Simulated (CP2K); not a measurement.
**BSiH4OF (SMILES FBO[SiH3]) at BLYP-D3(BJ)/DZVP-MOLOPT-SR-GTH (core potential)**

What is the vertical singlet–triplet gap of BSiH4OF at BLYP-D3(BJ)/DZVP-MOLOPT-SR-GTH (core potential)? 

The results are computed with CP2K 2026.2.

### Step 1. The structure to begin with

BSiH4OF has 8 atoms, charge 0, and is taken as a singlet. SMILES: `FBO[SiH3]`. The coordinates come from a PBE0-D4/def2-TZVP relaxation. This is one conformer, not always the lowest.

Bond lengths: F1–B2 1.324 Å, B2–O3 1.342 Å, O3–Si4 1.655 Å, B2–H5 1.198 Å, Si4–H6 1.481 Å, Si4–H7 1.485 Å, Si4–H8 1.481 Å. Angles: F1–B2–O3 118.3°, B2–O3–Si4 134.0°, F1–B2–H5 118.6°, O3–B2–H5 123.1°, O3–Si4–H6 108.0°, O3–Si4–H7 110.1°, O3–Si4–H8 108.0°, H6–Si4–H7 110.3°, H6–Si4–H8 110.2°, H7–Si4–H8 110.3°.

### Step 2. A single-point energy at BLYP-D3(BJ)/DZVP-MOLOPT-SR-GTH (core potential)

qs.inp reads:

```
&FORCE_EVAL
   METHOD QS
   &DFT
      BASIS_SET_FILE_NAME BASIS_MOLOPT
      POTENTIAL_FILE_NAME GTH_POTENTIALS
      CHARGE 0
      MULTIPLICITY 1
      # Quickstep
      &QS
         METHOD GPW
         EPS_DEFAULT 1.0E-10
      &END QS
      # plane-wave cutoff in Ry
      &MGRID
         CUTOFF 400
         REL_CUTOFF 50
         NGRIDS 4
      &END MGRID
      # cluster boundary conditions
      &POISSON
         PERIODIC NONE
         POISSON_SOLVER MULTIPOLE
      &END POISSON
      &SCF
         SCF_GUESS ATOMIC
         EPS_SCF 1.0E-06
         MAX_SCF 100
         ADDED_MOS 5
         &DIAGONALIZATION
            ALGORITHM STANDARD
         &END DIAGONALIZATION
         &MIXING
            METHOD BROYDEN_MIXING
            ALPHA 0.4
            NBUFFER 4
         &END MIXING
      &END SCF
      &XC
         &XC_FUNCTIONAL BLYP
         &END XC_FUNCTIONAL
         &VDW_POTENTIAL
            POTENTIAL_TYPE PAIR_POTENTIAL
            &PAIR_POTENTIAL
               TYPE DFTD3(BJ)
               PARAMETER_FILE_NAME dftd3.dat
               REFERENCE_FUNCTIONAL BLYP
               R_CUTOFF 15
            &END PAIR_POTENTIAL
         &END VDW_POTENTIAL
      &END XC
      &PRINT
         &MOMENTS
            PERIODIC F
            REFERENCE COM
            MAX_MOMENT 1
         &END MOMENTS
         &MO ON
            ENERGIES T
            OCCUPATION_NUMBERS T
            NDIGITS 6
            &EACH
               QS_SCF 0
            &END EACH
            ADD_LAST NUMERIC
         &END MO
         &HIRSHFELD OFF
         &END HIRSHFELD
      &END PRINT
   &END DFT
   # structure
   &SUBSYS
      &CELL
         ABC [angstrom] 10 10.2 10.9
         PERIODIC NONE
      &END CELL
      &COORD
         F      3.514950     3.484900     6.798050
         B      4.428950     4.396500     6.504950
         O      4.626850     4.707000     5.214350
         Si     5.635350     5.756900     4.426550
         H      5.039050     4.905600     7.401750
         H      4.797250     6.715100     3.669550
         H      6.485050     6.479800     5.406550
         H      6.479350     4.969800     3.498250
      &END COORD
      &KIND F
         BASIS_SET DZVP-MOLOPT-SR-GTH-q7
         POTENTIAL GTH-BLYP-q7
      &END KIND
      &KIND B
         BASIS_SET DZVP-MOLOPT-SR-GTH-q3
         POTENTIAL GTH-BLYP-q3
      &END KIND
      &KIND O
         BASIS_SET DZVP-MOLOPT-SR-GTH-q6
         POTENTIAL GTH-BLYP-q6
      &END KIND
      &KIND Si
         BASIS_SET DZVP-MOLOPT-SR-GTH-q4
         POTENTIAL GTH-BLYP-q4
      &END KIND
      &KIND H
         BASIS_SET DZVP-MOLOPT-SR-GTH-q1
         POTENTIAL GTH-BLYP-q1
      &END KIND
   &END SUBSYS
&END FORCE_EVAL

&GLOBAL
   PROJECT_NAME qs
   RUN_TYPE ENERGY
   PRINT_LEVEL MEDIUM
&END GLOBAL
```

The run is started by

```
OMP_NUM_THREADS=1 cp2k.psmp qs.inp > qs.out
```

Log:

```text
CP2K| version string:                                       CP2K version 2026.2
[...]
 GLOBAL| Method name                                                        CP2K
[...]
 GLOBAL| Run type                                                         ENERGY
[...]
 DFT| Spin restricted Kohn-Sham (RKS) calculation                            RKS
 DFT| Multiplicity                                                             1
[...]
 DFT| Charge                                                                   0
[...]
 FUNCTIONAL| BECKE88:
 FUNCTIONAL| LYP:
[...]
 QS| Method:                                                                 GPW
[...]
 QS| Density cutoff [a.u.]:                                                200.0
[...]
 QS| Relative density cutoff [a.u.]:                                        25.0
[...]
                             - Atoms:                                          8
[...]
                             - Spherical basis functions:                     72
[...]
 Number of electrons:                                                         24
[...]
     1 NoMix/Diag. 0.40E+00    2.2     1.27336349       -48.7901677628 -4.88E+01
[...]
    46 Broy./Diag. 0.40E+00    2.6     0.00000062       -49.4539739123 -1.97E-06
  *** SCF run converged in    46 steps ***
[...]
  Overlap energy of the core charge distribution:               0.00000453115469
  Self energy of the core charge distribution:               -128.24648861862190
  Core Hamiltonian energy:                                     36.54827498802490
  Hartree energy:                                              54.14068587030114
  Exchange-correlation energy:                                -11.88670523852583
  Dispersion energy:                                           -0.00974544460421
  Total energy:                                               -49.45397391227119
[...]
                     Mulliken Population Analysis
 #  Atom  Element  Kind  Atomic population                           Net charge
       1     F        1          7.201910                             -0.201910
       2     B        2          2.832694                              0.167306
       3     O        3          6.295442                             -0.295442
       4     Si       4          3.838752                              0.161248
       5     H        5          0.939844                              0.060156
       6     H        5          0.962426                              0.037574
       7     H        5          0.966526                              0.033474
       8     H        5          0.962405                              0.037595
 # Total charge                             24.000000                  0.000000
[...]
  Dipole moment [Debye]
    X=  0.1280309E+01 Y=  0.1285443E+01 Z= -0.5047039E+00  Total=      1.8831577
 ENERGY| Total FORCE_EVAL ( QS ) energy [hartree]            -49.453973912271188
[...]
```

Run time: 2.1 min. Hardware: 1 thread of Intel Xeon Platinum 8259CL at 2.50GHz (Skylake/Cascade Lake), shared host; peak memory 1.3 GiB.

### Step 3. The triplet at the same level

molecule.xyz reads:

```xyz
8

F     -1.599400    -1.699200     1.426100
B     -0.685400    -0.787600     1.133000
O     -0.487500    -0.477100    -0.157600
Si     0.521000     0.572800    -0.945400
H     -0.075300    -0.278500     2.029800
H     -0.317100     1.531000    -1.702400
H      1.370700     1.295700     0.034600
H      1.365000    -0.214300    -1.873700
```

gas.inp reads:

```
&GLOBAL
  PROJECT_NAME gas
  RUN_TYPE ENERGY
  PRINT_LEVEL MEDIUM
&END GLOBAL

&FORCE_EVAL
  METHOD QS
  &DFT
    BASIS_SET_FILE_NAME BASIS_MOLOPT
    POTENTIAL_FILE_NAME GTH_POTENTIALS
    MULTIPLICITY 3
    UNRESTRICTED_KOHN_SHAM T
    &QS
      METHOD GPW
      EPS_DEFAULT 1.0E-10
    &END QS
    &MGRID
      CUTOFF 400
      REL_CUTOFF 50
      NGRIDS 4
    &END MGRID
    &POISSON
      PERIODIC NONE
      POISSON_SOLVER MULTIPOLE
    &END POISSON
    &SCF
      SCF_GUESS ATOMIC
      EPS_SCF 1.0E-05
      MAX_SCF 40
      &OT
        MINIMIZER DIIS
        PRECONDITIONER FULL_ALL
      &END OT
      &OUTER_SCF
        EPS_SCF 1.0E-05
        MAX_SCF 2
      &END OUTER_SCF
    &END SCF
    &XC
      &XC_FUNCTIONAL BLYP
      &END XC_FUNCTIONAL
      &VDW_POTENTIAL
        POTENTIAL_TYPE PAIR_POTENTIAL
        &PAIR_POTENTIAL
          TYPE DFTD3(BJ)
          PARAMETER_FILE_NAME dftd3.dat
          REFERENCE_FUNCTIONAL BLYP
          R_CUTOFF 15
        &END PAIR_POTENTIAL
      &END VDW_POTENTIAL
    &END XC
    &PRINT
      &MOMENTS
        PERIODIC F
        REFERENCE COM
        MAX_MOMENT 1
      &END MOMENTS
      &MO_CUBES
        NLUMO 2
        NHOMO -1
        WRITE_CUBE F
      &END MO_CUBES
      &HIRSHFELD OFF
      &END HIRSHFELD
    &END PRINT
  &END DFT
  &SUBSYS
    &CELL
      ABC 10 10.2 10.9
      PERIODIC NONE
    &END CELL
    &TOPOLOGY
      COORD_FILE_NAME molecule.xyz
      COORD_FILE_FORMAT XYZ
      &CENTER_COORDINATES
      &END CENTER_COORDINATES
    &END TOPOLOGY
    &KIND F
      BASIS_SET DZVP-MOLOPT-SR-GTH-q7
      POTENTIAL GTH-BLYP-q7
    &END KIND
    &KIND B
      BASIS_SET DZVP-MOLOPT-SR-GTH-q3
      POTENTIAL GTH-BLYP-q3
    &END KIND
    &KIND O
      BASIS_SET DZVP-MOLOPT-SR-GTH-q6
      POTENTIAL GTH-BLYP-q6
    &END KIND
    &KIND Si
      BASIS_SET DZVP-MOLOPT-SR-GTH-q4
      POTENTIAL GTH-BLYP-q4
    &END KIND
    &KIND H
      BASIS_SET DZVP-MOLOPT-SR-GTH-q1
      POTENTIAL GTH-BLYP-q1
    &END KIND
  &END SUBSYS
&END FORCE_EVAL
```

The run is started by

```
OMP_NUM_THREADS=1 cp2k.psmp -i gas.inp > gas.out 2>&1
```

Log, shortened:

```text
CP2K| version string:                                       CP2K version 2026.2
[...]
 GLOBAL| Method name                                                        CP2K
[...]
 GLOBAL| Run type                                                         ENERGY
[...]
 DFT| Spin unrestricted (spin-polarized) Kohn-Sham calculation               UKS
 DFT| Multiplicity                                                             3
[...]
 DFT| Charge                                                                   0
[...]
 FUNCTIONAL| BECKE88:
 FUNCTIONAL| LYP:
[...]
 QS| Method:                                                                 GPW
[...]
 QS| Density cutoff [a.u.]:                                                200.0
[...]
 QS| Relative density cutoff [a.u.]:                                        25.0
[...]
                             - Atoms:                                          8
[...]
                             - Spherical basis functions:                     72
[...]
 Number of electrons:                                                         13
[...]
     1 OT DIIS     0.15E+00    3.7     0.09361732       -47.0111702077 -4.70E+01
[...]
    16 OT DIIS     0.15E+00    4.1     0.00000793       -49.2021836342 -2.88E-07
  *** SCF run converged in    16 steps ***
[...]
  Overlap energy of the core charge distribution:               0.00000453115469
  Self energy of the core charge distribution:               -128.24648861862190
  Core Hamiltonian energy:                                     36.68413278839664
  Hartree energy:                                              54.20692327434288
  Exchange-correlation energy:                                -11.83701016489258
  Dispersion energy:                                           -0.00974544460421
  Total energy:                                               -49.20218363422446
[...]
                     Mulliken Population Analysis
 #  Atom  Element  Kind  Atomic population (alpha,beta) Net charge  Spin moment
       1     F        1         3.666626     3.492109    -0.158735     0.174517
       2     B        2         2.060308     1.050433    -0.110741     1.009875
       3     O        3         3.289434     2.895910    -0.185344     0.393524
[...]
  Dipole moment [Debye]
    X=  0.1980893E+01 Y=  0.2047155E+01 Z= -0.1489165E+01  Total=      3.2144042
[...]
 HOMO - LUMO gap [eV] :    0.414831
 ENERGY| Total FORCE_EVAL ( QS ) energy [hartree]            -49.202183634224461
[...]
```

Run time: 4 min. Hardware: 1 thread of Intel Xeon Platinum 8259CL at 2.50GHz (Skylake/Cascade Lake), shared host; peak memory 1.2 GiB.

### Step 4. Outcome

At BLYP-D3(BJ)/DZVP-MOLOPT-SR-GTH (core potential):

```
                                        quantity          value
                           singlet: total energy   -49.45397 Eh
                          singlet: dipole moment         1.88 D
                            singlet: HOMO energy       -7.79 eV
                            singlet: LUMO energy       -0.60 eV
                          singlet: HOMO–LUMO gap        7.18 eV
                      singlet: dispersion energy  -25.59 kJ/mol
                           triplet: total energy   -49.20218 Eh
                          triplet: dipole moment         3.21 D
     triplet: HOMO energy (highest over α and β)       -1.18 eV
                      triplet: dispersion energy  -25.59 kJ/mol
                                   triplet: ⟨S²⟩          2.004
vertical energy of the triplet above the singlet       6.852 eV
```

At this shape the triplet lies 6.85 eV (661 kJ/mol) above the singlet.
